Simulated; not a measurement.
**The pair FH···H₂: a pair, distance and turn**

A grid of calculations on the pair FH···H₂, to see where the energy is lowest and how it rises around there.

The runs use an electronic-structure code; RKS B3LYP-D4/def2-TZVPD.

### 1 Starting geometry

4 atoms, charge 0, spin multiplicity 1.

Atoms are counted from 1 here; the program's logs count them from 0.

Bond lengths: F1–H2 0.938 Å, H3–H4 0.769 Å.

As a file:

```
atom    x (Å)    y (Å)    z (Å)
  F1  -0.0516  -0.1877  -1.5769
  H2  -0.0205  -0.0737  -0.6466
  H3  -0.0860  -0.2313   1.1573
  H4   0.1580   0.4927   1.0661
```

### 2 Geometry optimisation

Input file input.yaml:

```yaml
crystal:
  periodic: [false, false, false]
  atoms:
    - { symbol: F, position_ang: [-0.05163, -0.187651, -1.576948] }
    - { symbol: H, position_ang: [-0.020546, -0.073703, -0.646602] }
    - { symbol: H, position_ang: [-0.085965, -0.231347, 1.1573] }
    - { symbol: H, position_ang: [0.158041, 0.492701, 1.06615] }
basis:
  gaussian: { orbitals: def2-TZVPD }
hamiltonian:
  xc: { name: B3LYP }
  dispersion: d4
output:
  forces: true
relax:
  f_tol: 0.003
  max_steps: 120
```

The run is started by

```bash
$ dft run input.yaml --threads 1 --pin off --max-ram 2560MiB --backend cpu --events-out ev --progress --plain --runs-dir out
```

The program printed:

```text
Warning: RAYON_NUM_THREADS=1 ignored (pool sized by the plan → 1); use --threads N
The last accepted step is kept in <dir> (removed where the run ends without a failure and the disk answers)
Engine: dft, x86_64-unknown-linux-gnu
Functional definition: B3LYP
  parameter a0 = 0.2
  parameter ax = 0.72
  parameter ac = 0.81
  exchange = (1 - a0 - ax)*slater_x + ax*b88_x + a0*exact_x
  correlation = (1 - ac)*vwn_rpa_c + ac*lyp_c
350 factors; their error is unknown
mean field evaluation 1: about -2765.0949 eV, gradient 3.4e1 eV
mean field evaluation 2: about -2762.3311 eV, gradient 5.7e1 eV
mean field evaluation 4: about -2766.6936 eV, gradient 2.2e-1 eV
mean field evaluation 8: about -2766.6950 eV, gradient 5.2e-3 eV
mean field -2766.69503955 eV, -101.6741673703 hartree, gradient 6.0e-6 eV, S^2 0.000000; 0 other end points of the search recorded, 0 dependent functions left out
the calculation of the forces begins
reference -2766.69524670 eV, -101.6741749829 hartree; 6, 6 occupied and 61, 61 virtual orbitals, 350 factors
relax step   1: F+E_penalty+E_count = -2766.71131230 eV  Δ(F+E_penalty+E_count) = +0.000e0 eV  max|allowed force component| = 7.068e-1 eV/Å  Δτ_max = 0.0000 Å  (24 SCF iters, accepted)
these checks for a lower state are left out or cut short: starts, cluster_reference, orbital_swaps, neighbouring_geometries, increment
350 factors; their error is unknown
mean field evaluation 16: about -2766.7075 eV, gradient 2.1e-1 eV
mean field -2766.70753825 eV, -101.6746266891 hartree, gradient 2.4e-5 eV, S^2 0.000000; 0 other end points of the search recorded, 0 dependent functions left out
the calculation of the forces begins
reference -2766.70775132 eV, -101.6746345190 hartree; 6, 6 occupied and 61, 61 virtual orbitals, 350 factors
relax step   2: F+E_penalty+E_count = -2766.72171227 eV  Δ(F+E_penalty+E_count) = -1.040e-2 eV  max|allowed force component| = 2.640e-1 eV/Å  Δτ_max = 0.1918 Å  (28 SCF iters, accepted)
these checks for a lower state are left out or cut short: starts, cluster_reference, orbital_swaps, neighbouring_geometries, increment
350 factors; their error is unknown
mean field -2766.70645729 eV, -101.6745869645 hartree, gradient 2.5e-5 eV, S^2 0.000000; 0 other end points of the search recorded, 0 dependent functions left out
the calculation of the forces begins
reference -2766.70666807 eV, -101.6745947103 hartree; 6, 6 occupied and 61, 61 virtual orbitals, 350 factors
relax step   3: F+E_penalty+E_count = -2766.72131645 eV  Δ(F+E_penalty+E_count) = +3.958e-4 eV  max|allowed force component| = 7.335e-1 eV/Å  Δτ_max = 0.0662 Å  (28 SCF iters, rejected (line search))
these checks for a lower state are left out or cut short: starts, cluster_reference, orbital_swaps, neighbouring_geometries, increment
350 factors; their error is unknown
mean field evaluation 32: about -2766.7099 eV, gradient 2.7e-3 eV
mean field -2766.70994424 eV, -101.6747151074 hartree, gradient 4.9e-6 eV, S^2 0.000000; 0 other end points of the search recorded, 0 dependent functions left out
the calculation of the forces begins
reference -2766.71015619 eV, -101.6747228965 hartree; 6, 6 occupied and 61, 61 virtual orbitals, 350 factors
relax step   4: F+E_penalty+E_count = -2766.72447638 eV  Δ(F+E_penalty+E_count) = -2.764e-3 eV  max|allowed force component| = 3.374e-2 eV/Å  Δτ_max = 0.0324 Å  (30 SCF iters, accepted)
these checks for a lower state are left out or cut short: starts, cluster_reference, orbital_swaps, neighbouring_geometries, increment
350 factors; their error is unknown
mean field -2766.71218729 eV, -101.6747975380 hartree, gradient 1.6e-5 eV, S^2 0.000000; 0 other end points of the search recorded, 0 dependent functions left out
the calculation of the forces begins
reference -2766.71239711 eV, -101.6748052487 hartree; 6, 6 occupied and 61, 61 virtual orbitals, 350 factors
relax step   5: F+E_penalty+E_count = -2766.72745266 eV  Δ(F+E_penalty+E_count) = -2.976e-3 eV  max|allowed force component| = 2.046e-2 eV/Å  Δτ_max = 0.0652 Å  (27 SCF iters, accepted)
these checks for a lower state are left out or cut short: starts, cluster_reference, orbital_swaps, neighbouring_geometries, increment
350 factors; their error is unknown
mean field -2766.71219355 eV, -101.6747977681 hartree, gradient 1.6e-5 eV, S^2 0.000000; 0 other end points of the search recorded, 0 dependent functions left out
the calculation of the forces begins
reference -2766.71240299 eV, -101.6748054647 hartree; 6, 6 occupied and 61, 61 virtual orbitals, 350 factors
relax step   6: F+E_penalty+E_count = -2766.72758599 eV  Δ(F+E_penalty+E_count) = -1.333e-4 eV  max|allowed force component| = 1.330e-3 eV/Å  Δτ_max = 0.0117 Å  (28 SCF iters, accepted)
these checks for a lower state are left out or cut short: starts, cluster_reference, orbital_swaps, neighbouring_geometries, increment
350 factors; their error is unknown
mean field -2766.71216132 eV, -101.6747965835 hartree, gradient 1.6e-5 eV, S^2 0.000000; 0 other end points of the search recorded, 0 dependent functions left out
the calculation of the forces begins
reference -2766.71237064 eV, -101.6748042760 hartree; 6, 6 occupied and 61, 61 virtual orbitals, 350 factors
relax step   7: F+E_penalty+E_count = -2766.72759164 eV  Δ(F+E_penalty+E_count) = -5.646e-6 eV  max|allowed force component| = 6.610e-4 eV/Å  Δτ_max = 0.0041 Å  (28 SCF iters, accepted)
these checks for a lower state are left out or cut short: starts, cluster_reference, orbital_swaps, neighbouring_geometries, increment
350 factors; their error is unknown
mean field -2766.71215513 eV, -101.6747963563 hartree, gradient 1.6e-5 eV, S^2 0.000000; 0 other end points of the search recorded, 0 dependent functions left out
the calculation of the forces begins
reference -2766.71236444 eV, -101.6748040483 hartree; 6, 6 occupied and 61, 61 virtual orbitals, 350 factors
relax step   8: F+E_penalty+E_count = -2766.72758985 eV  Δ(F+E_penalty+E_count) = +1.783e-6 eV  max|allowed force component| = 2.397e-3 eV/Å  Δτ_max = 0.0044 Å  (28 SCF iters, accepted)
350 factors; their error is unknown
mean field evaluation 64: about -2766.7117 eV, gradient 3.5e-5 eV
mean field -2766.71215513 eV, -101.6747963563 hartree, gradient 1.6e-5 eV, S^2 0.000000; 1 other end points of the search recorded, 0 dependent functions left out
the calculation of the forces begins
reference -2766.71236444 eV, -101.6748040483 hartree; 6, 6 occupied and 61, 61 virtual orbitals, 350 factors
Total energy: -2766.72779916 eV, -101.6753712637 hartree
Atom 0 at    -0.055416    -0.194319    -1.649888 Å, force     0.000803     0.000197     0.001919 eV/Å
Atom 1 at    -0.020988    -0.085929    -0.728900 Å, force    -0.001199    -0.000331    -0.002397 eV/Å
Atom 2 at    -0.080160    -0.210936     1.234581 Å, force     0.000154    -0.000071     0.000009 eV/Å
Atom 3 at     0.156464     0.491184     1.144108 Å, force     0.000243     0.000205     0.000469 eV/Å
Dipole moment:     0.015855     0.051382     0.436684 e Å
```

It took 8.8 s on 1 thread of Intel Xeon Platinum 8375C at 2.90GHz (Ice Lake), shared host; peak memory 0.11 GiB.

Relaxation path:

```csv
step,energy from step 1 (eV),largest force component (eV/Å)
1,0.0000,0.7068
2,-0.0104,0.2640
3,-0.0100,0.7335
4,-0.0132,0.0337
5,-0.0161,0.0205
6,-0.0163,0.0013
7,-0.0163,0.0007
8,-0.0163,0.0024
```

Close pairs (by a distance rule), those that changed most:

```
 bond  before (Å)  after (Å)  change (Å)
H3–H4       0.769      0.746      -0.023
F1–H2       0.938      0.928      -0.010
```

### 3 Reference: H2 by itself, as typed

Input file input.yaml:

```yaml
crystal:
  periodic: [false, false, false]
  atoms:
    - { symbol: H, position_ang: [-0.08016, -0.210936, 1.234581] }
    - { symbol: H, position_ang: [0.156464, 0.491184, 1.144108] }
basis:
  gaussian: { orbitals: def2-TZVPD }
hamiltonian:
  xc: { name: B3LYP }
  dispersion: d4
output:
  forces: true
```

The run is started by

```bash
$ dft run input.yaml --threads 1 --pin off --max-ram 2560MiB --backend cpu --events-out ev --progress --plain --runs-dir out
```

The program printed:

```text
Warning: RAYON_NUM_THREADS=1 ignored (pool sized by the plan → 1); use --threads N
[... 7 set-up lines as earlier in the session ...]
102 factors; their error is unknown
mean field evaluation 1: about -31.9497 eV, gradient 6.7e0 eV
mean field evaluation 2: about -32.0992 eV, gradient 1.4e0 eV
mean field evaluation 4: about -32.1006 eV, gradient 1.1e-1 eV
mean field evaluation 8: about -32.1007 eV, gradient 2.2e-6 eV
mean field -32.10066092 eV, -1.1796775301 hartree, gradient 2.3e-6 eV, S^2 0.000000; 0 other end points of the search recorded, 0 dependent functions left out
the calculation of the forces begins
reference -32.10079105 eV, -1.1796823124 hartree; 1, 1 occupied and 17, 17 virtual orbitals, 102 factors
Total energy: -32.10394231 eV, -1.1797981190 hartree
Atom 0 at    -0.080160    -0.210936     1.234581 Å, force     0.027874     0.082709    -0.010658 eV/Å
Atom 1 at     0.156464     0.491184     1.144108 Å, force    -0.027874    -0.082709     0.010658 eV/Å
Dipole moment:    -0.000000    -0.000000    -0.000000 e Å
```

Run time: 0.15 s. Hardware: 1 thread of Intel Xeon Platinum 8375C at 2.90GHz (Ice Lake), shared host; peak memory 0.073 GiB.

### 4 Reference: HF by itself, as typed

Input file input.yaml:

```yaml
crystal:
  periodic: [false, false, false]
  atoms:
    - { symbol: F, position_ang: [-0.055416, -0.194319, -1.649888] }
    - { symbol: H, position_ang: [-0.020988, -0.085929, -0.7289] }
basis:
  gaussian: { orbitals: def2-TZVPD }
hamiltonian:
  xc: { name: B3LYP }
  dispersion: d4
output:
  forces: true
```

The run is started by

```bash
$ dft run input.yaml --threads 1 --pin off --max-ram 2560MiB --backend cpu --events-out ev --progress --plain --runs-dir out
```

The program printed:

```text
Warning: RAYON_NUM_THREADS=1 ignored (pool sized by the plan → 1); use --threads N
[... 7 set-up lines as earlier in the session ...]
248 factors; their error is unknown
mean field evaluation 1: about -2732.9961 eV, gradient 3.4e1 eV
mean field evaluation 2: about -2730.1367 eV, gradient 5.8e1 eV
mean field evaluation 4: about -2734.5666 eV, gradient 1.8e-1 eV
mean field evaluation 8: about -2734.5727 eV, gradient 8.3e-4 eV
mean field -2734.57273574 eV, -100.4936944786 hartree, gradient 6.0e-5 eV, S^2 0.000000; 0 other end points of the search recorded, 0 dependent functions left out
the calculation of the forces begins
reference -2734.57291158 eV, -100.4937009404 hartree; 5, 5 occupied and 44, 44 virtual orbitals, 248 factors
Total energy: -2734.57590642 eV, -100.4938109988 hartree
Atom 0 at    -0.055416    -0.194319    -1.649888 Å, force     0.005408     0.017027     0.144679 eV/Å
Atom 1 at    -0.020988    -0.085929    -0.728900 Å, force    -0.005408    -0.017027    -0.144679 eV/Å
Dipole moment:     0.014014     0.044120     0.374883 e Å
```

Run time: 0.5 s. Hardware: 1 thread of Intel Xeon Platinum 8375C at 2.90GHz (Ice Lake), shared host; peak memory 0.083 GiB.

### 5 The grid

First coordinate, distance H3···F1: 15 values from 2.423 to 4.423 Å. Second coordinate, turn of F1, H2 about its own atom F1: 15 values from −180 to 156 °, periodic.

Nothing else is relaxed (both partners rigid). Energies count from the two partners far apart, frozen as in the relaxed pair, each in its own basis (no counterpoise correction). Points are written as (first, second).

Below, 3 of the grid's runs; all are launched alike.

### 6 Grid point (4.423 Å, −84°)

Input file input.yaml:

```yaml
crystal:
  periodic: [false, false, false]
  atoms:
    - { symbol: F, position_ang: [-0.04222, -0.185457, -3.188183] }
    - { symbol: H, position_ang: [-0.327842, -1.043206, -2.978807] }
    - { symbol: H, position_ang: [-0.08016, -0.210936, 1.234581] }
    - { symbol: H, position_ang: [0.156464, 0.491184, 1.144108] }
basis:
  gaussian: { orbitals: def2-TZVPD }
hamiltonian:
  xc: { name: B3LYP }
  dispersion: d4
output:
  forces: true
```

The run is started by

```bash
$ dft run input.yaml --threads 1 --pin off --max-ram 2560MiB --backend cpu --events-out ev --progress --plain --runs-dir out
```

The program printed:

```text
Warning: RAYON_NUM_THREADS=1 ignored (pool sized by the plan → 1); use --threads N
[... 7 set-up lines as earlier in the session ...]
350 factors; their error is unknown
mean field evaluation 1: about -2764.9454 eV, gradient 3.4e1 eV
mean field evaluation 2: about -2762.2411 eV, gradient 5.8e1 eV
mean field evaluation 4: about -2766.6719 eV, gradient 1.7e-1 eV
mean field evaluation 8: about -2766.6719 eV, gradient 2.1e-2 eV
mean field -2766.67189515 eV, -101.6733168290 hartree, gradient 9.2e-6 eV, S^2 0.000000; 0 other end points of the search recorded, 0 dependent functions left out
the calculation of the forces begins
reference -2766.67213263 eV, -101.6733255563 hartree; 6, 6 occupied and 61, 61 virtual orbitals, 350 factors
Total energy: -2766.67917126 eV, -101.6735842215 hartree
Atom 0 at    -0.042220    -0.185457    -3.188183 Å, force    -0.044920    -0.134956     0.029762 eV/Å
Atom 1 at    -0.327842    -1.043206    -2.978807 Å, force     0.045545     0.136818    -0.030049 eV/Å
Atom 2 at    -0.080160    -0.210936     1.234581 Å, force     0.028332     0.084238    -0.003175 eV/Å
Atom 3 at     0.156464     0.491184     1.144108 Å, force    -0.028957    -0.086101     0.003463 eV/Å
Dipole moment:    -0.114822    -0.344828     0.084835 e Å
```

It took 0.6 s on 1 thread of Intel Xeon Platinum 8375C at 2.90GHz (Ice Lake), shared host; peak memory 0.098 GiB.

On the map this point reads 5 cm⁻¹.

### 7 Point (2.896 Å, −12°)

Input file input.yaml:

```yaml
crystal:
  periodic: [false, false, false]
  atoms:
    - { symbol: F, position_ang: [-0.055319, -0.194253, -1.661265] }
    - { symbol: H, position_ang: [-0.082717, -0.269714, -0.736761] }
    - { symbol: H, position_ang: [-0.08016, -0.210936, 1.234581] }
    - { symbol: H, position_ang: [0.156464, 0.491184, 1.144108] }
basis:
  gaussian: { orbitals: def2-TZVPD }
hamiltonian:
  xc: { name: B3LYP }
  dispersion: d4
output:
  forces: true
```

The run is started by

```bash
$ dft run input.yaml --threads 1 --pin off --max-ram 2560MiB --backend cpu --events-out ev --progress --plain --runs-dir out
```

The program printed:

```text
Warning: RAYON_NUM_THREADS=1 ignored (pool sized by the plan → 1); use --threads N
[... 7 set-up lines as earlier in the session ...]
350 factors; their error is unknown
mean field evaluation 1: about -2765.0696 eV, gradient 3.4e1 eV
mean field evaluation 2: about -2762.4116 eV, gradient 5.7e1 eV
mean field evaluation 4: about -2766.7059 eV, gradient 2.0e-1 eV
mean field evaluation 8: about -2766.7064 eV, gradient 5.3e-3 eV
mean field -2766.70643223 eV, -101.6745860434 hartree, gradient 1.5e-5 eV, S^2 0.000000; 0 other end points of the search recorded, 0 dependent functions left out
the calculation of the forces begins
reference -2766.70664117 eV, -101.6745937220 hartree; 6, 6 occupied and 61, 61 virtual orbitals, 350 factors
Total energy: -2766.72199162 eV, -101.6751578406 hartree
Atom 0 at    -0.055319    -0.194253    -1.661265 Å, force    -0.009537    -0.030292     0.015077 eV/Å
Atom 1 at    -0.082717    -0.269714    -0.736761 Å, force     0.018015     0.056276    -0.023310 eV/Å
Atom 2 at    -0.080160    -0.210936     1.234581 Å, force     0.000125     0.000903     0.040146 eV/Å
Atom 3 at     0.156464     0.491184     1.144108 Å, force    -0.008603    -0.026887    -0.031913 eV/Å
Dipole moment:    -0.005723    -0.012947     0.431435 e Å
```

Wall time 0.73 s (1 thread of Intel Xeon Platinum 8375C at 2.90GHz (Ice Lake), shared host); peak memory 0.1 GiB.

On the map this point reads −340 cm⁻¹.

### 8 Point (3.337 Å, 156°)

Input file input.yaml:

```yaml
crystal:
  periodic: [false, false, false]
  atoms:
    - { symbol: F, position_ang: [-0.051536, -0.191713, -2.102241] }
    - { symbol: H, position_ang: [0.043712, 0.061873, -2.989808] }
    - { symbol: H, position_ang: [-0.08016, -0.210936, 1.234581] }
    - { symbol: H, position_ang: [0.156464, 0.491184, 1.144108] }
basis:
  gaussian: { orbitals: def2-TZVPD }
hamiltonian:
  xc: { name: B3LYP }
  dispersion: d4
output:
  forces: true
```

The run is started by

```bash
$ dft run input.yaml --threads 1 --pin off --max-ram 2560MiB --backend cpu --events-out ev --progress --plain --runs-dir out
```

The program printed:

```text
Warning: RAYON_NUM_THREADS=1 ignored (pool sized by the plan → 1); use --threads N
[... 7 set-up lines as earlier in the session ...]
350 factors; their error is unknown
mean field evaluation 1: about -2764.9408 eV, gradient 3.4e1 eV
mean field evaluation 2: about -2762.2325 eV, gradient 5.8e1 eV
mean field evaluation 4: about -2766.6664 eV, gradient 1.7e-1 eV
mean field evaluation 8: about -2766.6670 eV, gradient 2.1e-2 eV
mean field -2766.66697058 eV, -101.6731358545 hartree, gradient 1.0e-5 eV, S^2 0.000000; 0 other end points of the search recorded, 0 dependent functions left out
the calculation of the forces begins
reference -2766.66719318 eV, -101.6731440350 hartree; 6, 6 occupied and 61, 61 virtual orbitals, 350 factors
Total energy: -2766.67745458 eV, -101.6735211346 hartree
Atom 0 at    -0.051536    -0.191713    -2.102241 Å, force     0.015765     0.042165    -0.141198 eV/Å
Atom 1 at     0.043712     0.061873    -2.989808 Å, force    -0.015600    -0.041741     0.138330 eV/Å
Atom 2 at    -0.080160    -0.210936     1.234581 Å, force     0.031017     0.092054    -0.009916 eV/Å
Atom 3 at     0.156464     0.491184     1.144108 Å, force    -0.031182    -0.092478     0.012784 eV/Å
Dipole moment:     0.038300     0.101708    -0.368100 e Å
```

Wall time 0.95 s (1 thread of Intel Xeon Platinum 8375C at 2.90GHz (Ice Lake), shared host); peak memory 0.098 GiB.

On the map this point reads 19 cm⁻¹.

(Part 1 of 2 ends here.)
